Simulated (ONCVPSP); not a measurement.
# Ga: generating and testing an ONCV potential

Do these settings give a usable potential? It is generated, then checked for transferability, scattering, ghosts and hardness.

Program: ONCVPSP 4.0.1.1 (patched build). Reference atom: PBE, scalar-relativistic, spherical and spin-unpolarised. All values are calculated.

### 1 Settings

The settings as typed:

* element: gallium (Ga, Z = 31)
* type: optimised norm-conserving Vanderbilt (ONCV)
* frozen core: [Ne]
* valence charge: 21
* reference configuration: 3s2 3p6 3d10 4s2 4p1
* partial waves: 3s+4s: rc 1.30 bohr, ncon 4, nbas 9, qcut 7.3 1/bohr, 2 projectors; 3p+4p: rc 0.95 bohr, ncon 4, nbas 8, qcut 17.4 1/bohr, 2 projectors; 3d: rc 1.05 bohr, ncon 5, nbas 9, qcut 15.8 1/bohr, 1 projector
* local potential: polynomial inside 0.85 bohr (lpopt 2, dvloc0 2 Ha)
* core correction: Teter function, fcfact 3.25, rcfact 1.25

The outer shells as boxes (Hund's rule for the drawing; the calculation is spin-unpolarised):

```
[Ne] core
3s [↑↓]
3p [↑↓][↑↓][↑↓]
3d [↑↓][↑↓][↑↓][↑↓][↑↓]
4s [↑↓]
4p [↑ ][  ][  ]
```

The nodes and maxima of the atom's own shells, from an earlier all-electron run, set the scale for the radii.

All-electron outer shells of the reference configuration (PBE, scalar-relativistic, ld1.x):

| shell | level (eV) | outermost node (bohr) | outermost maximum (bohr) |
| --- | --- | --- | --- |
| 2s | -1262.33 | 0.07 | 0.18 |
| 2p | -1098.84 | – | 0.15 |
| 3s | -148.13 | 0.27 | 0.56 |
| 3p | -98.86 | 0.24 | 0.56 |
| 3d | -19.15 | – | 0.53 |
| 4s | -8.95 | 0.81 | 1.90 |
| 4p | -2.58 | 0.87 | 2.53 |

### 2 Generation

Input file Ga.dat:

```
# ATOM AND REFERENCE CONFIGURATION
# atsym  z   nc   nv     iexc    psfile
  Ga 31.00    3    5        4      upf
#
#   n    l    f
    1    0    2.00
    2    0    2.00
    2    1    6.00
    3    0    2.00
    3    1    6.00
    3    2   10.00
    4    0    2.00
    4    1    1.00
#
# PSEUDOPOTENTIAL AND OPTIMIZATION
# lmax
    2
#
#   l,   rc,      ep,       ncon, nbas, qcut
    0    1.30    0.00    4    9    7.30
    1    0.95    0.00    4    8   17.40
    2    1.05    0.00    5    9   15.80
#
# LOCAL POTENTIAL
# lloc, lpopt,  rc(5),   dvloc0
    4    2    0.85    2.00
#
# VANDERBILT-KLEINMAN-BYLANDER PROJECTORs
# l, nproj, debl
    0    2    1.90
    1    2    2.50
    2    1    3.30
#
# MODEL CORE CHARGE
# icmod, fcfact, rcfact
    3    3.25    1.25
#
# LOG DERIVATIVE ANALYSIS
# epsh1, epsh2, depsh
   -7.00    5.00    0.04
#
# OUTPUT GRID
# rlmax, drl
    6.00    0.01
#
# TEST CONFIGURATIONS
# ncnf
    4
# nvcnf
#   n    l    f
    5
    3    0    2.00
    3    1    6.00
    3    2   10.00
    4    0    2.00
    4    1    0.00
#
    5
    3    0    2.00
    3    1    6.00
    3    2   10.00
    4    0    1.00
    4    1    0.00
#
    5
    3    0    2.00
    3    1    6.00
    3    2   10.00
    4    0    0.00
    4    1    0.00
#
    5
    3    0    2.00
    3    1    6.00
    3    2   10.00
    4    0    2.00
    4    1    0.50
#
```

The run is started by

```console
$ oncvpsp.x < Ga.dat > Ga.out
```

Output in Ga.out (without the consistency checks and plot data):

```text
ONCVPSP  (Optimized Norm-Conservinng Vanderbilt PSeudopotential)
scalar-relativistic version 4.0.1.1, modified

#   n    l    f        energy (Ha)
    1    0    2.00    -3.7594425E+02
    2    0    2.00    -4.6389588E+01
    2    1    6.00    -4.0381495E+01
    3    0    2.00    -5.4435284E+00
    3    1    6.00    -3.6330117E+00
    3    2   10.00    -7.0391502E-01
    4    0    2.00    -3.2885947E-01
    4    1    1.00    -9.4783800E-02

Reference configufation results
  iterations    31
  all-electron total energy (Ha)   -1.94393780D+03

Begin loop to  construct optimized pseudo wave functions
and semi-local pseudopoentials for all angular momenta

Calculating optimized projector #   1

 for l=   0

    Fraction of norm inside rc  0.984027
    Optimizing pswf for qcut=   7.29 a_B^-1,  ecut=  26.60 Ha
    Residual kinetic energy error=  1.31D-05 Ha

    Energy error per electron        Cutoff
         Ha          eV             Ha
         0.01000     0.27211       16.05
         0.00100     0.02721       20.32
         0.00010     0.00272       23.80
         0.00001     0.00027       27.49

Calculating optimized projector #   2

 for l=   0

    Fraction of norm inside rc  0.089428
    Optimizing pswf for qcut=   7.29 a_B^-1,  ecut=  26.60 Ha
    Residual kinetic energy error=  4.93D-05 Ha

    Energy error per electron        Cutoff
         Ha          eV             Ha
         0.01000     0.27211       11.81
         0.00100     0.02721       16.09
         0.00010     0.00272       20.14
         0.00001     0.00027      116.63

Calculating optimized projector #   1

 for l=   1

    Fraction of norm inside rc  0.849842
    Optimizing pswf for qcut=  17.41 a_B^-1,  ecut= 151.54 Ha
    Residual kinetic energy error=  1.87D-08 Ha

    Energy error per electron        Cutoff
         Ha          eV             Ha
         0.01000     0.27211       43.65
         0.00100     0.02721       54.34
         0.00010     0.00272       63.26
         0.00001     0.00027       93.45

Calculating optimized projector #   2

 for l=   1

    Fraction of norm inside rc  0.015176
    Optimizing pswf for qcut=  17.41 a_B^-1,  ecut= 151.54 Ha
    Residual kinetic energy error=  4.16D-10 Ha

    Energy error per electron        Cutoff
         Ha          eV             Ha
         0.01000     0.27211       26.65
         0.00100     0.02721       39.80
         0.00010     0.00272       50.71
         0.00001     0.00027       60.85

Calculating optimized projector #   1

 for l=   2

    Fraction of norm inside rc  0.769736
    Optimizing pswf for qcut=  15.78 a_B^-1,  ecut= 124.51 Ha
    Residual kinetic energy error=  1.09D-05 Ha

    Energy error per electron        Cutoff
         Ha          eV             Ha
         0.01000     0.27211       87.69
         0.00100     0.02721      102.55
         0.00010     0.00272      114.15
         0.00001     0.00027      127.02

Construct Vanderbilt / Kleinmman-Bylander projectors

B matrix Hermiticity error, ll=   0
   1   2    7.5507E-04

  Orthonormal projector coefficients  2.5684E+00 -9.9590E-01

B matrix Hermiticity error, ll=   1
   1   2    3.3070E-04

  Orthonormal projector coefficients -6.6900E+00 -8.7534E-01

Model core correction analysis
  based on d2Exc/dn_idn_j

d2excae - all-electron derivatives

   -4.524654D-02   -4.219941D-02   -3.249989D-02   -2.267086D-03
   -8.816900D-04
   -4.219956D-02   -4.082531D-02   -3.209335D-02   -2.651579D-03
   -9.958199D-04
   -3.250021D-02   -3.209354D-02   -3.047205D-02   -5.957693D-03
   -2.348697D-03
   -2.266937D-03   -2.651326D-03   -5.956985D-03   -3.252014D-02
   -2.437352D-02
   -8.816791D-04   -9.957763D-04   -2.348232D-03   -2.437046D-02
   -2.832252D-02

d2excps - pseudofunction derivatives with no core correction

   -5.911991D-02   -4.294267D-02   -3.471077D-02   -3.608333D-03
   -1.024186D-03
   -4.294443D-02   -4.132907D-02   -3.552177D-02   -2.704365D-03
   -1.028366D-03
   -3.471162D-02   -3.552189D-02   -3.246915D-02   -5.954451D-03
   -2.424319D-03
   -3.608789D-03   -2.704109D-03   -5.953744D-03   -3.262507D-02
   -2.437897D-02
   -1.024238D-03   -1.028322D-03   -2.423855D-03   -2.437591D-02
   -2.832359D-02

rms 2nd derivative error    3.064481E-03

rmatch, rhocmatch    0.3177  111.9057

Teter function model core charge with specified parameters

d2excps - pseudofunction derivatives with core correction

   -4.418455D-02   -4.015023D-02   -3.390615D-02   -2.435339D-03
   -9.222649D-04
   -4.015023D-02   -4.022593D-02   -3.499368D-02   -2.494338D-03
   -9.882530D-04
   -3.390624D-02   -3.499378D-02   -3.213086D-02   -5.897400D-03
   -2.405073D-03
   -2.435186D-03   -2.494076D-03   -5.896693D-03   -3.253285D-02
   -2.437136D-02
   -9.222506D-04   -9.882081D-04   -2.404610D-03   -2.436830D-02
   -2.832217D-02

rms 2nd derivative error    1.158251E-03

Pseudoatom total energy -258.043968

Diagnostic tests using Vanderbilt-Kleinman-Bylander pseudopotentials
  1 or more projectors used as specified by nproj input data

   l    rcore       rmatch      e in        delta e   norm test  slope test

   0   1.3037487   1.3433333  -5.4435284   0.0000092   1.0003484   1.0003089
   0   1.3037487   1.3433333  -0.3288595   0.0000042   1.0000284   1.0000209

   1   0.9552101   0.9842123  -3.6330117  -0.0000798   1.0002709   1.0002884
   1   0.9552101   0.9842123  -0.0947838   0.0000075   1.0000867   1.0001163

   2   1.0511546   1.0830699  -0.7039150  -0.0000097   0.9999961   1.0000186

 Testing for bound ghosts
   n   l    E NL Schr. Eq   E Basis Diag.   E Cutoff

   1   0       -5.443519       -5.443519    206.81
   2   0       -0.328855       -0.255435    206.81

   2   1       -3.633091       -3.632944    332.41
   3   1       -0.094776        0.517202    332.41

   3   2       -0.703925       -0.699502    311.95

 Testing for highly-localized positive-energy ghosts
       l    <radius>/rc     E Basis Diag.   E Cutoff

Test configuration 0

   n   l     f        eae           eps        diff
   1   0  2.0000 -375.94425129
   2   0  2.0000  -46.38958798
   2   1  6.0000  -40.38149478
   3   0  2.0000   -5.44352838   -5.44351922    9.16D-06
   3   1  6.0000   -3.63301169   -3.63309147   -7.98D-05
   3   2 10.0000   -0.70391502   -0.70392476   -9.73D-06
   4   0  2.0000   -0.32885947   -0.32885531    4.16D-06
   4   1  1.0000   -0.09478380   -0.09477634    7.46D-06

    Total energies and differences
      AE_ref= -1.94393780D+03  AE_tst= -1.94393780D+03  dif=  0.00D+00
      PS_ref= -2.58043968D+02  PS_tst= -2.58043968D+02  dif= -1.05D-11
      PSP excitation error=  1.05D-11

Test configuration 1

   n   l     f        eae           eps        diff
   1   0  2.0000 -376.25088414
   2   0  2.0000  -46.69347132
   2   1  6.0000  -40.68571976
   3   0  2.0000   -5.74784119   -5.74753112    3.10D-04
   3   1  6.0000   -3.93746457   -3.93741119    5.34D-05
   3   2 10.0000   -1.00775638   -1.00777756   -2.12D-05
   4   0  2.0000   -0.60019325   -0.60016787    2.54D-05

    Total energies and differences
      AE_ref= -1.94393780D+03  AE_tst= -1.94372876D+03  dif=  2.09D-01
      PS_ref= -2.58043968D+02  PS_tst= -2.57834916D+02  dif=  2.09D-01
      PSP excitation error= -1.46D-05

Test configuration 2

   n   l     f        eae           eps        diff
   1   0  2.0000 -376.70002363
   2   0  2.0000  -47.13262576
   2   1  6.0000  -41.12570041
   3   0  2.0000   -6.19075951   -6.19104324   -2.84D-04
   3   1  6.0000   -4.38038008   -4.38042709   -4.70D-05
   3   2 10.0000   -1.44638641   -1.44672541   -3.39D-04
   4   0  1.0000   -0.95804225   -0.95801325    2.90D-05

    Total energies and differences
      AE_ref= -1.94393780D+03  AE_tst= -1.94295231D+03  dif=  9.85D-01
      PS_ref= -2.58043968D+02  PS_tst= -2.57058411D+02  dif=  9.86D-01
      PSP excitation error= -6.72D-05

Test configuration 3

psatom: WARNING lschvkbb convergence error n,l,iter=   3   1   4
ea(ii),et,emin,emax -1.031106E-01 -1.134217E-01 -1.134217E-01 -1.134217E-01
run_config: WARNING for fully non-local PS atom, stg. 1
 WARNING no output for configuration 4

Test configuration 4

   n   l     f        eae           eps        diff
   1   0  2.0000 -376.08603799
   2   0  2.0000  -46.53045542
   2   1  6.0000  -40.52248217
   3   0  2.0000   -5.58454472   -5.58440547    1.39D-04
   3   1  6.0000   -3.77408849   -3.77411361   -2.51D-05
   3   2 10.0000   -0.84483076   -0.84484032   -9.56D-06
   4   0  2.0000   -0.45671221   -0.45669976    1.24D-05
   4   1  0.5000   -0.20660640   -0.20659511    1.13D-05

    Total energies and differences
      AE_ref= -1.94393780D+03  AE_tst= -1.94386319D+03  dif=  7.46D-02
      PS_ref= -2.58043968D+02  PS_tst= -2.57969352D+02  dif=  7.46D-02
      PSP excitation error= -4.39D-06
```

Wall time 5.2 s (1 thread of Neoverse-N1, shared host).

Partial waves on a coarse radial grid (AE all-electron, PS pseudo):

```tsv
r (bohr)	3d AE	3d PS
0.065	0.0545	0.0108
0.130	0.2442	0.0794
0.195	0.4892	0.2355
0.260	0.7156	0.4680
0.325	0.8902	0.7308
0.390	1.0075	0.9652
0.455	1.0728	1.1264
0.520	1.0962	1.1978
0.585	1.0887	1.1909
0.650	1.0599	1.1345
0.715	1.0176	1.0588
0.780	0.9672	0.9838
0.845	0.9126	0.9170
0.910	0.8565	0.8571
0.975	0.8006	0.8007
1.040	0.7462	0.7462
1.105	0.6939	0.6939
1.170	0.6442	0.6442
1.235	0.5972	0.5973
1.300	0.5532	0.5532
1.365	0.5121	0.5121
1.430	0.4738	0.4738
1.495	0.4382	0.4382
1.560	0.4051	0.4051
1.625	0.3745	0.3745
1.690	0.3462	0.3462
```

Densities times 4π (e/bohr³); a dash where the program caps the true core:

```tsv
r (bohr)	pseudo valence	true core	model core
0.065	34.91	–	334
0.195	65.55	–	166.6
0.325	113.1	98.08	37.07
0.455	117.3	8.008	2.524
0.585	79.57	0.6067	0.002013
0.715	43.21	0.04522	0.003581
0.845	22.33	0.003391	0.0002867
0.975	11.74	0.0002581	9.692e-06
1.105	6.382	2.006e-05	2.786e-05
1.235	3.659	1.614e-06	0
1.365	2.247	1e-07	0
1.495	1.479	0	0
1.625	1.037	0	0
```

### 3 Transferability, from the output's test configurations

1 test gave no usable energy difference (3s2 3p6 3d10 4s0 4p0).

Energies count from the reference configuration 3s2 3p6 3d10 4s2 4p1; the error is all-electron less pseudo.

```tsv
valence configuration	charge	ΔE all-electron (eV)	error AE − PS (meV)
3s2 3p6 3d10 4s2 4p0	+1	5.688	-0.4
3s2 3p6 3d10 4s1 4p0	+2	26.817	-1.8
3s2 3p6 3d10 4s2 4p0.5	+0.5	2.030	-0.1
```

### 4 Scattering by logarithmic derivatives

Taken from the files of the generation run. The phase is arctan(r·R′/R) of the radial function R, unwrapped, with energies in Ha. A pole is an energy at which the radial function vanishes at the test radius. The pseudo phase is shifted by a multiple of π to meet the all-electron one at the reference energy. Levels narrower than the energy grid can be missing from the poles. The last column is the largest difference on the grid between −0.5 and +0.5 Ha.

```tsv
channel	radius (bohr)	reference (Ha)	poles AE	poles PS	window around the reference with phases within 0.05 rad (Ha)	largest difference near zero (rad)
s	1.32	-0.33	-5.19	-5.19	the whole range	0.001
p	0.97	-0.09	-1.54	-1.54	the whole range	0.000
d	1.06	-0.70	0.70	0.74	below 2.9	0.006
```

Phases (rad) along the scan:

```tsv
E (Ha)	d AE	d PS	p AE	p PS
-6.96	1.219	1.221	0.762	0.762
-6.32	1.191	1.194	0.511	0.511
-5.68	1.156	1.160	0.082	0.082
-5.04	1.110	1.115	-0.484	-0.484
-4.40	1.047	1.054	-0.932	-0.932
-3.76	0.953	0.962	-1.199	-1.199
-3.12	0.798	0.810	-1.359	-1.359
-2.48	0.506	0.522	-1.465	-1.465
-1.84	-0.071	-0.056	-1.541	-1.541
-1.20	-0.785	-0.782	-1.601	-1.601
-0.56	-1.214	-1.214	-1.652	-1.652
0.08	-1.437	-1.434	-1.698	-1.698
0.72	-1.575	-1.567	-1.742	-1.742
1.36	-1.677	-1.662	-1.786	-1.786
2.00	-1.766	-1.742	-1.834	-1.834
2.64	-1.857	-1.817	-1.887	-1.887
3.28	-1.964	-1.898	-1.950	-1.950
3.92	-2.104	-1.993	-2.028	-2.028
4.56	-2.310	-2.116	-2.130	-2.130
```

### 5 Convergence and ghost test

From the same output: the cutoffs (Ha) at which the residual kinetic energy of the hardest occupied pseudo-wave falls to 1 and 0.1 mHa per electron are 103 Ha and 114 Ha.

The program's own ghost test: no bound ghost flagged; no localised positive-energy state flagged.

Cutoff (Ha) at which the first wave of each channel reaches a given error (Ha per electron):

```tsv
error	s	p	d
1.0e-02	16.1	43.7	87.7
3.2e-03	18.2	49.2	95.4
1.0e-03	20.3	54.3	102.5
3.2e-04	22.2	59.0	108.3
1.0e-04	23.8	63.3	114.1
3.2e-05	25.5	69.5	119.0
1.0e-05	27.5	93.4	127.0
```

### 6 Outcome

```
                                                quantity                                                 value
  cutoffs for 1 and 0.1 mHa per electron, occupied waves                                     103 Ha and 114 Ha
                                            bound ghosts                                            none found
                                          GHOST(+) flags                                    none at low energy
                            largest test error (AE − PS)  -1.8 meV, for 3s2 3p6 3d10 4s1 4p0 (1 test unsolved)
largest phase difference near zero energy, channels read                                             0.006 rad
 rms error of d²Exc/dn², without and with the model core                                     3.06 and 1.16 mHa
```

The worst unpolarised test, 3s2 3p6 3d10 4s1 4p0, is off by 1.8 meV on 26.8 eV; by total energies transferability rates as very good where solved. Of the tests 1 gave no usable energy difference, which is a warning in itself. The potential is very hard: the looser tolerance needs 103 Ha. At the looser tolerance the 3d wave is the slowest; 3p needs 54 Ha. The program's ghost test flags no bound state. Near zero energy the phases of the channels with partial waves agree within 0.006 rad. These are tests on the free atom; a crystal test is still owed.
